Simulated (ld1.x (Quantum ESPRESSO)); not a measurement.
# Potentials for Yb that differ in a few settings

Aim: generate and test one potential in full, then change a few of its settings and see what happens to hardness, ghosts and transferability.

The numbers are computed with ld1.x (Quantum ESPRESSO) 7.5 (PBE, scalar-relativistic, spin-unpolarised reference atom).

## 1. Settings

The settings as typed:

```json
{
 "element": "ytterbium (Yb, Z = 70)",
 "type": "norm-conserving RRKJ (Kleinman–Bylander form)",
 "frozen core": "[Kr] 4d10",
 "valence charge": "24",
 "reference configuration": "4f14 5s2 5p6 5d0 6s0 6p0 (charge +2)",
 "partial waves": "5s (bound): rc 1.20 bohr; 5p (bound): rc 2.05 bohr; 5d (bound, empty): rc 1.36 bohr; 4f (bound): rc 0.90 bohr",
 "local potential": "all-electron potential smoothed inside 0.85 bohr (lloc = -2)",
 "core correction": "not asked for"
}
```

The outer shells as boxes (Hund's rule for the drawing; the calculation is spin-unpolarised):

```
[Kr] core
4d [↑↓][↑↓][↑↓][↑↓][↑↓]
4f [↑↓][↑↓][↑↓][↑↓][↑↓][↑↓][↑↓]
5s [↑↓]
5p [↑↓][↑↓][↑↓]
5d [  ][  ][  ][  ][  ]
6s [  ]
6p [  ][  ][  ]
```

An earlier all-electron run gives the scale for the radii.

All-electron outer shells of the reference configuration (PBE, scalar-relativistic, ld1.x):

```csv
shell,level (eV),outermost node (bohr),outermost maximum (bohr)
4p,-352.82,0.26,0.48
4d,-192.52,0.24,0.49
5s,-69.72,0.58,1.07
5p,-42.15,0.62,1.24
4f,-17.63,–,0.49
6s,-15.26,1.45,2.90
5d,-13.38,0.70,1.85
6p,-10.45,1.75,3.58
```

## 2. The first potential

Yb.in reads:

```
 &input
   title='Yb', zed=70., rel=1, dft='PBE', iswitch=3,
   config='[Xe] 4f14 5d0 6s0 6p0',
   nld=4, rlderiv=2.25, eminld=-7.0, emaxld=5.0, deld=0.02
 /
 &inputp
   pseudotype=2, tm=.false., rho0=0.001, lloc=-2, rcloc=0.85,
   nlcc=.false.,
   file_pseudopw='Yb.UPF', file_wfcaegen='ae.wfc', file_wfcncgen='nc.wfc', file_beta='beta', file_chi='chi'
 /
4
5S  1  0   2.00   0.00  1.20  1.20  0.0
5P  2  1   6.00   0.00  2.05  2.05  0.0
5D  3  2   0.00   0.00  1.36  1.36  0.0
4F  4  3  14.00   0.00  0.90  0.90  0.0
 &test
   configts(1)='4f14 5s2 5p6 5d0 6s0 6p0'
 /
```

Launch:

```
$ ld1.x < Yb.in > Yb.out
```

What the program wrote to Yb.out (without the banner and most projector matrices):

```text
     Program LD1 v.7.5
     --------------------------- All-electron run ----------------------------

     Yb
     scalar relativistic calculation

     atomic number is 70.00
     dft =PBE   lsd =0 sic =0 latt =0  beta=0.20 tr2=1.0E-14
     Exchange-correlation= PBE
                           (   1   4   3   4   0   0   0)
     mesh =1269 r(mesh) =  99.63413 a.u. xmin = -7.00 dx = 0.01250
     1 Ry =  13.60569312 eV, c = 137.03599908

     n l     nl                  e(Ry)          e(Ha)          e(eV)
     1 0     1S 1( 2.00)     -4502.5656     -2251.2828    -61260.5253
     2 0     2S 1( 2.00)      -763.7302      -381.8651    -10391.0783
     2 1     2P 1( 6.00)      -673.1642      -336.5821     -9158.8653
     3 0     3S 1( 2.00)      -172.9687       -86.4843     -2353.3584
     3 1     3P 1( 6.00)      -145.6731       -72.8365     -1981.9833
     4 0     4S 1( 2.00)       -34.8882       -17.4441      -474.6777
     4 1     4P 1( 6.00)       -25.9320       -12.9660      -352.8232
     3 2     3D 1(10.00)      -112.4673       -56.2336     -1530.1955
     5 0     5S 1( 2.00)        -5.1246        -2.5623       -69.7231
     5 1     5P 1( 6.00)        -3.0981        -1.5491       -42.1518
     4 2     4D 1(10.00)       -14.1502        -7.0751      -192.5235
     4 3     4F 1(14.00)        -1.2961        -0.6480       -17.6339
     5 2     5D 1( 0.00)        -0.9834        -0.4917       -13.3801
     6 0     6S 1( 0.00)        -1.1213        -0.5606       -15.2555
     6 1     6P 1( 0.00)        -0.7682        -0.3841       -10.4523

     final scf error:  2.8E-15 reached in  35 iterations

     Etot =  -28118.238054 Ry,  -14059.119027 Ha, -382568.118120 eV

     Ekin =   30646.788537 Ry,   15323.394269 Ha,  416970.800042 eV
     Encl =  -69148.372326 Ry,  -34574.186163 Ha, -940811.533821 eV
     Eh   =   10968.309603 Ry,    5484.154802 Ha,  149231.454542 eV
     Exc  =    -584.963869 Ry,    -292.481934 Ha,   -7958.838884 eV

     normalization and overlap integrals

     s(1S/1S) =  1.000000  <r> =   0.0197  <r2> =    0.0005  r(max) =   0.0123
     s(2S/2S) =  1.000000  <r> =   0.0833  <r2> =    0.0082  r(max) =   0.0708
     s(2P/2P) =  1.000000  <r> =   0.0741  <r2> =    0.0067  r(max) =   0.0572
     s(3S/3S) =  1.000000  <r> =   0.2167  <r2> =    0.0537  r(max) =   0.1997
     s(3P/3P) =  1.000000  <r> =   0.2162  <r2> =    0.0542  r(max) =   0.1972
     s(4S/4S) =  1.000000  <r> =   0.4879  <r2> =    0.2688  r(max) =   0.4557
     s(4P/4P) =  1.000000  <r> =   0.5183  <r2> =    0.3058  r(max) =   0.4790
     s(3D/3D) =  1.000000  <r> =   0.1961  <r2> =    0.0451  r(max) =   0.1595
     s(5S/5S) =  1.000000  <r> =   1.2073  <r2> =    1.6428  r(max) =   1.0661
     s(5P/5P) =  1.000000  <r> =   1.4402  <r2> =    2.3631  r(max) =   1.2386
     s(4D/4D) =  1.000000  <r> =   0.5602  <r2> =    0.3646  r(max) =   0.4912
     s(4F/4F) =  1.000000  <r> =   0.7802  <r2> =    0.8353  r(max) =   0.4851
     s(5D/5D) =  1.000000  <r> =   2.4237  <r2> =    6.9460  r(max) =   1.8478
     s(6S/6S) =  1.000000  <r> =   3.2266  <r2> =   11.6436  r(max) =   2.8980
     s(6P/6P) =  1.000000  <r> =   4.0229  <r2> =   18.1451  r(max) =   3.5841

     ------------------------ End of All-electron run ------------------------

     --------------------- Generating NC pseudopotential ---------------------

      Generating local potential from pseudized AE potential:
      Matching radius rcloc =   0.8500
      Enforcing V''(0)=0 (lloc=-2)

      Local pseudo, rcloc= 0.841 Estimated cut-off energy=    44.92 Ry

      Wfc   5S  rcut= 1.193  Estimated cut-off energy=       32.88 Ry
      Using 4 Bessel functions for this wfc, rho(0) = 0.001
      This function has    0 nodes for 0 < r <    1.193

      Wfc   5P  rcut= 2.068  Estimated cut-off energy=       42.69 Ry
      This function has    0 nodes for 0 < r <    2.068

      Wfc   5D  rcut= 1.352  Estimated cut-off energy=      123.42 Ry
      This function has    0 nodes for 0 < r <    1.352

      Wfc   4F  rcut= 0.906  Estimated cut-off energy=      360.01 Ry
      This function has    0 nodes for 0 < r <    0.906

     ------------------- End of pseudopotential generation -------------------

     [... the all-electron block is printed once more ...]


     Computing logarithmic derivative in   2.24291
     Message from routine run_pseudo:
     Warning: convergence not achieved

       Warning: n=2, l=0 expected 1 nodes, found 2
       Setting wfc to zero for this iteration
       (This warning will only be printed once per wavefunction)

     Computing logarithmic derivative in   2.24291
     Computing the partial wave expansion
     R is outside the sphere for l=    0 j= 0.00
     R is outside the sphere for l=    1 j= 0.00
     R is outside the sphere for l=    2 j= 0.00
     R is outside the sphere for l=    3 j= 0.00

     ---------------------- Testing the pseudopotential ----------------------

     Yb
     scalar relativistic calculation

     atomic number is 70.00   valence charge is 24.00
     dft =PBE   lsd =0 sic =0 latt =0  beta=0.20 tr2=1.0E-14
     mesh =1269 r(mesh) =  99.63413 xmin = -7.00 dx = 0.01250

     n l     nl             e AE (Ry)        e PS (Ry)    De AE-PS (Ry)
     4 3     4F   1(14.00)       -1.29606       -1.29603       -0.00004
     1 0     5S   1( 2.00)       -5.12455       -5.12459        0.00003
     2 1     5P   1( 6.00)       -3.09810       -3.09810        0.00000
     3 2     5D   1( 0.00)       -0.98342       -0.98340       -0.00002
     2 0     6S   1( 0.00)       -1.12126       -1.12126        0.00000
     3 1     6P   1( 0.00)       -0.76823       -0.78460        0.01637  !

     eps = 2.0E-13  iter =201

     Etot =  -28118.238054 Ry,  -14059.119027 Ha, -382568.118120 eV
     Etotps =  -477.225712 Ry,    -238.612856 Ha,   -6492.986587 eV

     Ekin =     578.028855 Ry,     289.014428 Ha,    7864.483223 eV
     Encl =   -1254.448835 Ry,    -627.224417 Ha,  -17067.645887 eV
     Ehrt =     443.381652 Ry,     221.690826 Ha,    6032.514698 eV
     Ecxc =     -43.317288 Ry,     -21.658644 Ha,    -589.361732 eV
     Epseu=    -200.870096 Ry,    -100.435048 Ha,   -2732.976889 eV

     ---------------------- End of pseudopotential test ----------------------
```

Run time: 6 s. Hardware: 1 thread, shared host. This counts the later configuration tests of the new file too.

Partial waves on a coarse radial grid (AE all-electron, PS pseudo):

| r (bohr) | 4f AE | 4f PS | 5d AE | 5d PS |
| --- | --- | --- | --- | --- |
| 0.103 | 0.1286 | 0.0128 | 0.1622 | 0.0008 |
| 0.205 | 0.5588 | 0.1620 | 0.0553 | 0.0066 |
| 0.308 | 0.9385 | 0.5690 | -0.1685 | 0.0214 |
| 0.410 | 1.1203 | 1.0613 | -0.2618 | 0.0479 |
| 0.513 | 1.1472 | 1.3272 | -0.2233 | 0.0875 |
| 0.615 | 1.0894 | 1.2628 | -0.1135 | 0.1388 |
| 0.718 | 0.9954 | 1.0567 | 0.0222 | 0.2001 |
| 0.820 | 0.8933 | 0.8984 | 0.1547 | 0.2667 |
| 0.923 | 0.7936 | 0.7936 | 0.2748 | 0.3364 |
| 1.025 | 0.7032 | 0.7032 | 0.3758 | 0.4043 |
| 1.128 | 0.6217 | 0.6217 | 0.4593 | 0.4689 |
| 1.230 | 0.5506 | 0.5506 | 0.5251 | 0.5267 |
| 1.332 | 0.4882 | 0.4882 | 0.5758 | 0.5759 |
| 1.435 | 0.4332 | 0.4332 | 0.6139 | 0.6139 |
| 1.538 | 0.3851 | 0.3851 | 0.6408 | 0.6408 |
| 1.640 | 0.3434 | 0.3434 | 0.6582 | 0.6582 |
| 1.743 | 0.3064 | 0.3064 | 0.6681 | 0.6681 |
| 1.845 | 0.2742 | 0.2742 | 0.6714 | 0.6714 |
| 1.948 | 0.2456 | 0.2456 | 0.6695 | 0.6695 |
| 2.050 | 0.2206 | 0.2206 | 0.6633 | 0.6633 |
| 2.153 | 0.1983 | 0.1983 | 0.6537 | 0.6537 |
| 2.255 | 0.1786 | 0.1786 | 0.6413 | 0.6413 |
| 2.358 | 0.1610 | 0.1610 | 0.6266 | 0.6266 |
| 2.460 | 0.1455 | 0.1455 | 0.6104 | 0.6104 |
| 2.562 | 0.1316 | 0.1316 | 0.5927 | 0.5927 |
| 2.665 | 0.1190 | 0.1190 | 0.5739 | 0.5739 |

## 3. Configuration tests

Yb.test.in reads:

```
 &input
   title='Yb', zed=70., rel=1, dft='PBE', iswitch=2,
   config='[Xe] 4f14 5d0 6s0 6p0'
 /
 &test
   file_pseudo='Yb.UPF', nconf=8,
   configts(1)='4f14 5s2 5p6 5d0 6s0 6p0',
   configts(2)='4f14 5s2 5p6 5d0 6s2 6p0',
   configts(3)='4f14 5s2 5p6 5d0 6s1 6p0',
   configts(4)='4f13 5s2 5p6 5d0 6s0 6p0',
   configts(5)='4f12 5s2 5p6 5d0 6s0 6p0',
   configts(6)='4f14 5s2 5p6 5d0 6s1.5 6p0',
   configts(7)='4f14 5s1 5p6 5d0 6s2 6p0',
   configts(8)='4f13 5s2 5p6 5d1 6s2 6p0'
 /
```

Launch:

```
$ ld1.x < Yb.test.in > Yb.test.out
```

Yb.test.out, the pseudopotential blocks, each with the warnings that came before it:

```text
     Warning: convergence not achieved
     Warning: n=2, l=0 expected 1 nodes, found 2
     ---------------------- Testing the pseudopotential ----------------------

     Yb
     scalar relativistic calculation

     atomic number is 70.00   valence charge is 24.00
     dft =PBE   lsd =0 sic =0 latt =0  beta=0.20 tr2=1.0E-14
     mesh =1269 r(mesh) =  99.63413 xmin = -7.00 dx = 0.01250

     n l     nl             e AE (Ry)        e PS (Ry)    De AE-PS (Ry)
     4 3     4F   1(14.00)       -1.29606       -1.29603       -0.00004
     1 0     5S   1( 2.00)       -5.12455       -5.12459        0.00003
     2 1     5P   1( 6.00)       -3.09810       -3.09810        0.00000
     3 2     5D   1( 0.00)       -0.98342       -0.98340       -0.00002
     2 0     6S   1( 0.00)       -1.12126       -1.12126        0.00000
     3 1     6P   1( 0.00)       -0.76823       -0.78460        0.01637  !

     eps = 9.3E-14  iter =201

     Etot =  -28118.238053 Ry,  -14059.119027 Ha, -382568.118113 eV
     Etotps =  -477.225712 Ry,    -238.612856 Ha,   -6492.986587 eV

     Ekin =     578.028855 Ry,     289.014428 Ha,    7864.483223 eV
     Encl =   -1254.448835 Ry,    -627.224418 Ha,  -17067.645888 eV
     Ehrt =     443.381652 Ry,     221.690826 Ha,    6032.514699 eV
     Ecxc =     -43.317288 Ry,     -21.658644 Ha,    -589.361732 eV
     Epseu=    -200.870096 Ry,    -100.435048 Ha,   -2732.976889 eV

     ---------------------- End of pseudopotential test ----------------------

     BEWARE! Errors in PS-KS equations
     Warning: n=1, l=0 expected 0 nodes, found 1
     Warning: n=2, l=1 expected 0 nodes, found 1
     Warning: n=3, l=1 expected 1 nodes, found 4
     ---------------------- Testing the pseudopotential ----------------------

     Yb
     scalar relativistic calculation

     atomic number is 70.00   valence charge is 24.00
     dft =PBE   lsd =0 sic =0 latt =0  beta=0.20 tr2=1.0E-14
     mesh =1269 r(mesh) =  99.63413 xmin = -7.00 dx = 0.01250

     n l     nl             e AE (Ry)        e PS (Ry)    De AE-PS (Ry)
     4 3     4F   1(14.00)       -0.22136       -0.14590       -0.07546  !
     1 0     5S   1( 2.00)       -4.03678       -4.59597        0.55919  !
     2 1     5P   1( 6.00)       -2.01541       -2.50088        0.48547  !
     3 2     5D   1( 0.00)       -0.04894       -0.04894        0.00000
     2 0     6S   1( 2.00)       -0.28800       -0.28800        0.00000
     3 1     6P   1( 0.00)       -0.08127       -0.08127        0.00000

     eps = 2.4E-19  iter = 17

     Etot =  -28119.618122 Ry,  -14059.809061 Ha, -382586.894904 eV
     Etotps =   -26.815825 Ry,     -13.407913 Ha,    -364.847891 eV
     dEtot_ae =      -1.380069 Ry
     dEtot_ps =     450.409887 Ry,   Delta E=    -451.789955 Ry

     Ekin =     -26.815825 Ry,     -13.407913 Ha,    -364.847891 eV
     Encl =       0.000000 Ry,       0.000000 Ha,       0.000000 eV
     Ehrt =       0.000000 Ry,       0.000000 Ha,       0.000000 eV
     Ecxc =       0.000000 Ry,       0.000000 Ha,       0.000000 eV

     ---------------------- End of pseudopotential test ----------------------

     Warning: convergence not achieved
     ---------------------- Testing the pseudopotential ----------------------

     Yb
     scalar relativistic calculation

     atomic number is 70.00   valence charge is 24.00
     dft =PBE   lsd =0 sic =0 latt =0  beta=0.20 tr2=1.0E-14
     mesh =1269 r(mesh) =  99.63413 xmin = -7.00 dx = 0.01250

     n l     nl             e AE (Ry)        e PS (Ry)    De AE-PS (Ry)
     4 3     4F   1(14.00)       -0.71593       -1.29603        0.58010  !
     1 0     5S   1( 2.00)       -4.53711       -5.12459        0.58748  !
     2 1     5P   1( 6.00)       -2.51482       -3.09810        0.58329  !
     3 2     5D   1( 0.00)       -0.47471       -0.38055       -0.09416  !
     2 0     6S   1( 1.00)       -0.68165       -0.68165        0.00000
     3 1     6P   1( 0.00)       -0.40642       -0.35103       -0.05540  !

     eps = 1.4E-13  iter =201

     Etot =  -28119.138079 Ry,  -14059.569039 Ha, -382580.363581 eV
     Etotps =  -477.907366 Ry,    -238.953683 Ha,   -6502.260959 eV
     dEtot_ae =      -0.900025 Ry
     dEtot_ps =      -0.681654 Ry,   Delta E=      -0.218372 Ry

     Ekin =     577.347202 Ry,     288.673601 Ha,    7855.208851 eV
     Encl =   -1254.448835 Ry,    -627.224417 Ha,  -17067.645887 eV
     Ehrt =     443.381652 Ry,     221.690826 Ha,    6032.514699 eV
     Ecxc =     -43.317288 Ry,     -21.658644 Ha,    -589.361732 eV
     Epseu=    -200.870096 Ry,    -100.435048 Ha,   -2732.976889 eV

     ---------------------- End of pseudopotential test ----------------------

     Warning: convergence not achieved
     ---------------------- Testing the pseudopotential ----------------------

     Yb
     scalar relativistic calculation

     atomic number is 70.00   valence charge is 24.00
     dft =PBE   lsd =0 sic =0 latt =0  beta=0.20 tr2=1.0E-14
     mesh =1269 r(mesh) =  99.63413 xmin = -7.00 dx = 0.01250

     n l     nl             e AE (Ry)        e PS (Ry)    De AE-PS (Ry)
     4 3     4F   1(13.00)       -2.64555       -2.62627       -0.01928  !
     1 0     5S   1( 2.00)       -6.30397       -6.28685       -0.01712  !
     2 1     5P   1( 6.00)       -4.19685       -4.19329       -0.00356
     3 2     5D   1( 0.00)       -1.84198       -1.83613       -0.00585  !
     2 0     6S   1( 0.00)       -1.78208       -1.78208        0.00000
     3 1     6P   1( 0.00)       -1.32428       -1.39275        0.06847  !

     eps = 2.8E-10  iter =201

     Etot =  -28116.284060 Ry,  -14058.142030 Ha, -382541.532677 eV
     Etotps =  -475.282232 Ry,    -237.641116 Ha,   -6466.544193 eV
     dEtot_ae =       1.953994 Ry
     dEtot_ps =       1.943480 Ry,   Delta E=       0.010513 Ry

     Ekin =     563.222846 Ry,     281.611423 Ha,    7663.037204 eV
     Encl =   -1219.648709 Ry,    -609.824355 Ha,  -16594.166059 eV
     Ehrt =     416.106933 Ry,     208.053467 Ha,    5661.423241 eV
     Ecxc =     -41.903680 Ry,     -20.951840 Ha,    -570.128607 eV
     Epseu=    -193.059622 Ry,     -96.529811 Ha,   -2626.709973 eV

     ---------------------- End of pseudopotential test ----------------------

     BEWARE! Errors in PS-KS equations
     ---------------------- Testing the pseudopotential ----------------------

     Yb
     scalar relativistic calculation

     atomic number is 70.00   valence charge is 24.00
     dft =PBE   lsd =0 sic =0 latt =0  beta=0.20 tr2=1.0E-14
     mesh =1269 r(mesh) =  99.63413 xmin = -7.00 dx = 0.01250

     n l     nl             e AE (Ry)        e PS (Ry)    De AE-PS (Ry)
     4 3     4F   1(12.00)       -4.20091       -1.08764       -3.11326  !
     1 0     5S   1( 2.00)       -7.60991       -7.23157       -0.37834  !
     2 1     5P   1( 6.00)       -5.40993       -5.07213       -0.33780  !
     3 2     5D   1( 0.00)       -2.82914       -2.82914        0.00000
     2 0     6S   1( 0.00)       -2.52617       -2.52617        0.00000
     3 1     6P   1( 0.00)       -1.97182       -1.97182        0.00000

     eps = 6.0E-15  iter = 55

     Etot =  -28112.872967 Ry,  -14056.436484 Ha, -382495.122397 eV
     Etotps =   -57.947630 Ry,     -28.973815 Ha,    -788.417672 eV
     dEtot_ae =       5.365086 Ry
     dEtot_ps =     419.278082 Ry,   Delta E=    -413.912996 Ry

     Ekin =     -57.947630 Ry,     -28.973815 Ha,    -788.417672 eV
     Encl =       0.000000 Ry,       0.000000 Ha,       0.000000 eV
     Ehrt =       0.000000 Ry,       0.000000 Ha,       0.000000 eV
     Ecxc =       0.000000 Ry,       0.000000 Ha,       0.000000 eV

     ---------------------- End of pseudopotential test ----------------------

     Warning: convergence not achieved
     ---------------------- Testing the pseudopotential ----------------------

     Yb
     scalar relativistic calculation

     atomic number is 70.00   valence charge is 24.00
     dft =PBE   lsd =0 sic =0 latt =0  beta=0.20 tr2=1.0E-14
     mesh =1269 r(mesh) =  99.63413 xmin = -7.00 dx = 0.01250

     n l     nl             e AE (Ry)        e PS (Ry)    De AE-PS (Ry)
     4 3     4F   1(14.00)       -0.45670       -1.29603        0.83933  !
     1 0     5S   1( 2.00)       -4.27474       -5.12459        0.84985  !
     2 1     5P   1( 6.00)       -2.25320       -3.09810        0.84490  !
     3 2     5D   1( 0.00)       -0.24924       -0.21911       -0.03013  !
     2 0     6S   1( 1.50)       -0.47802       -0.47802        0.00000
     3 1     6P   1( 0.00)       -0.23627       -0.20717       -0.02910  !

     eps = 2.2E-14  iter =201

     Etot =  -28119.427341 Ry,  -14059.713670 Ha, -382584.299194 eV
     Etotps =  -477.942738 Ry,    -238.971369 Ha,   -6502.742225 eV
     dEtot_ae =      -1.189287 Ry
     dEtot_ps =      -0.717026 Ry,   Delta E=      -0.472261 Ry

     Ekin =     577.311829 Ry,     288.655915 Ha,    7854.727585 eV
     Encl =   -1254.448835 Ry,    -627.224417 Ha,  -17067.645887 eV
     Ehrt =     443.381652 Ry,     221.690826 Ha,    6032.514698 eV
     Ecxc =     -43.317288 Ry,     -21.658644 Ha,    -589.361732 eV
     Epseu=    -200.870096 Ry,    -100.435048 Ha,   -2732.976888 eV

     ---------------------- End of pseudopotential test ----------------------

     Warning: convergence not achieved
     ---------------------- Testing the pseudopotential ----------------------

     Yb
     scalar relativistic calculation

     atomic number is 70.00   valence charge is 24.00
     dft =PBE   lsd =0 sic =0 latt =0  beta=0.20 tr2=1.0E-14
     mesh =1269 r(mesh) =  99.63413 xmin = -7.00 dx = 0.01250

     n l     nl             e AE (Ry)        e PS (Ry)    De AE-PS (Ry)
     4 3     4F   1(14.00)       -1.17799       -2.43960        1.26161  !
     1 0     5S   1( 1.00)       -4.97892       -6.25966        1.28074  !
     2 1     5P   1( 6.00)       -2.90610       -4.17519        1.26909  !
     3 2     5D   1( 0.00)       -0.68920       -0.77956        0.09036  !
     2 0     6S   1( 2.00)       -0.80447       -0.80447        0.00000
     3 1     6P   1( 0.00)       -0.48004       -0.42512       -0.05492  !

     eps = 7.6E-10  iter =201

     Etot =  -28115.127341 Ry,  -14057.563670 Ha, -382525.794710 eV
     Etotps =  -473.148973 Ry,    -236.574486 Ha,   -6437.519724 eV
     dEtot_ae =       3.110713 Ry
     dEtot_ps =       4.076739 Ry,   Delta E=      -0.966026 Ry

     Ekin =     583.536255 Ry,     291.768128 Ha,    7939.415215 eV
     Encl =   -1227.506352 Ry,    -613.753176 Ha,  -16701.074738 eV
     Ehrt =     418.874581 Ry,     209.437290 Ha,    5699.079002 eV
     Ecxc =     -42.268885 Ry,     -21.134443 Ha,    -575.097482 eV
     Epseu=    -205.784571 Ry,    -102.892285 Ha,   -2799.841721 eV

     ---------------------- End of pseudopotential test ----------------------

     BEWARE! Errors in PS-KS equations
     ---------------------- Testing the pseudopotential ----------------------

     Yb
     scalar relativistic calculation

     atomic number is 70.00   valence charge is 24.00
     dft =PBE   lsd =0 sic =0 latt =0  beta=0.20 tr2=1.0E-14
     mesh =1269 r(mesh) =  99.63413 xmin = -7.00 dx = 0.01250

     n l     nl             e AE (Ry)        e PS (Ry)    De AE-PS (Ry)
     4 3     4F   1(13.00)       -0.70649       -0.00054       -0.70595  !
     1 0     5S   1( 2.00)       -4.36142       -1.65774       -2.70368  !
     2 1     5P   1( 6.00)       -2.27997       -0.00623       -2.27375  !
     3 2     5D   1( 1.00)       -0.13672       -0.02634       -0.11038  !
     2 0     6S   1( 2.00)       -0.33616       -0.00354       -0.33262  !
     3 1     6P   1( 0.00)       -0.09848       -0.09848        0.00000

     eps = 6.5E-15  iter = 65

     Etot =  -28119.247771 Ry,  -14059.623885 Ha, -382581.856019 eV
     Etotps =    -3.393274 Ry,      -1.696637 Ha,     -46.167848 eV
     dEtot_ae =      -1.009717 Ry
     dEtot_ps =     473.832438 Ry,   Delta E=    -474.842155 Ry

     Ekin =      -3.393274 Ry,      -1.696637 Ha,     -46.167848 eV
     Encl =       0.000000 Ry,       0.000000 Ha,       0.000000 eV
     Ehrt =       0.000000 Ry,       0.000000 Ha,       0.000000 eV
     Ecxc =       0.000000 Ry,       0.000000 Ha,       0.000000 eV

     ---------------------- End of pseudopotential test ----------------------
```

6 tests gave no usable energy difference (4f14 5s2 5p6 5d0 6s2 6p0; 4f14 5s2 5p6 5d0 6s1 6p0; 4f12 5s2 5p6 5d0 6s0 6p0; 4f14 5s2 5p6 5d0 6s1.5 6p0; others).

The tests as a table, with energies relative to 4f14 5s2 5p6 5d0 6s0 6p0. A star marks tests that logged a warning.

| valence configuration | charge | ΔE all-electron (eV) | error AE − PS (meV) |
| --- | --- | --- | --- |
| 4f13 5s2 5p6 5d0 6s0 6p0 * | +3 | 26.585 | +143 |

[end of part 1 of 2]
